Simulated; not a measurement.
# ZnIn2S4: the cost of one run

Program: an electronic-structure code. Level of theory: DFT PBE+D3(BJ), scalar-relativistic, plane waves, PAW. These are calculated values, not measurements.

## (1) Starting point

Symmetry: P6_3mc, No. 186, hexagonal system. Conventional cell: a = 3.883 Å, b = 3.883 Å, c = 24.346 Å, α = 90.00°, β = 90.00°, γ = 120.00°. Around Zn (site symmetry 3m) lie 4 S at 2.31 to 2.54 Å. Around In (site symmetry 3m) lie 4 S at 2.45 to 2.49 Å. Around In (site symmetry 3m) lie 6 S at 2.57 to 2.71 Å. Around S (site symmetry 3m) lie 3 Zn at 2.31 Å. S (site symmetry 3m) is surrounded by 3 In at 2.49 Å. S (site symmetry 3m) is surrounded by 4 In at 2.45 to 2.71 Å. S (site symmetry 3m) has 1 Zn at 2.54 Å and 3 In at 2.57 Å as nearest neighbours.

As a file:

```cif
data_structure
_symmetry_space_group_name_H-M 'P6_3mc'
_symmetry_Int_Tables_number 186
_cell_length_a 3.8833
_cell_length_b 3.8833
_cell_length_c 24.3457
_cell_angle_alpha 90.000
_cell_angle_beta 90.000
_cell_angle_gamma 120.000
_cell_volume 317.95
loop_
_atom_site_label
_atom_site_type_symbol
_atom_site_symmetry_multiplicity
_atom_site_Wyckoff_symbol
_atom_site_fract_x
_atom_site_fract_y
_atom_site_fract_z
_atom_site_occupancy
Zn1 Zn 2 a 0.00000 0.00000 0.41301 1
In1 In 2 b 0.33333 0.66667 0.09341 1
In2 In 2 b 0.66667 0.33333 0.25676 1
S1 S 2 b 0.66667 0.33333 0.43520 1
S2 S 2 a 0.00000 0.00000 0.04932 1
S3 S 2 b 0.33333 0.66667 0.19414 1
S4 S 2 a 0.00000 0.00000 0.30865 1
```

This cell was relaxed beforehand with the same method: volume 22.71 Å³/atom, gap on the mesh 0.27 eV.

## (2) Band edges and mean potential of the bulk

File input.yaml:

```yaml
crystal:
  lattice:
    - [3.8833290133, 0.0, 0.0]
    - [-1.9416645066, 3.3630615768, 0.0]
    - [0.0, 0.0, 24.3457040008]
  atoms:
    - { symbol: Zn, position: [0.0, 0.0, 0.4130118124] }
    - { symbol: Zn, position: [0.0, 0.0, 0.9130118124] }
    - { symbol: In, position: [0.3333333333, 0.6666666667, 0.0934100733] }
    - { symbol: In, position: [0.6666666667, 0.3333333333, 0.5934100733] }
    - { symbol: In, position: [0.6666666667, 0.3333333333, 0.25676411] }
    - { symbol: In, position: [0.3333333333, 0.6666666667, 0.75676411] }
    - { symbol: S, position: [0.6666666667, 0.3333333333, 0.4351996267] }
    - { symbol: S, position: [0.3333333333, 0.6666666667, 0.9351996267] }
    - { symbol: S, position: [0.0, 0.0, 0.0493230532] }
    - { symbol: S, position: [0.0, 0.0, 0.5493230532] }
    - { symbol: S, position: [0.3333333333, 0.6666666667, 0.1941367393] }
    - { symbol: S, position: [0.6666666667, 0.3333333333, 0.6941367393] }
    - { symbol: S, position: [0.0, 0.0, 0.3086545851] }
    - { symbol: S, position: [0.0, 0.0, 0.8086545851] }
basis:
  ecutwfc: 420
kpoints:
  mp_grid: { grid: [12, 12, 2] }
  band_path: { path: [VBM, CBM], npoints: 2 }
hamiltonian:
  xc: pbe
  dispersion: d3bj
scf:
  occupations: { method: gaussian, width: 0.01 }
output:
  forces: true
  stress: true
  eigenvalues: true
```

Started as:

```console
$ dft run input.yaml --threads 4 --pin off --max-ram 10240MiB --backend cpu --events-out ev --progress --plain --runs-dir out
```

Q: Estimate wall time and peak memory on 4 threads of Intel Xeon at 2.50GHz (Skylake/Cascade Lake), shared host.

About 1.7 min, with a peak of 1.2 GiB.
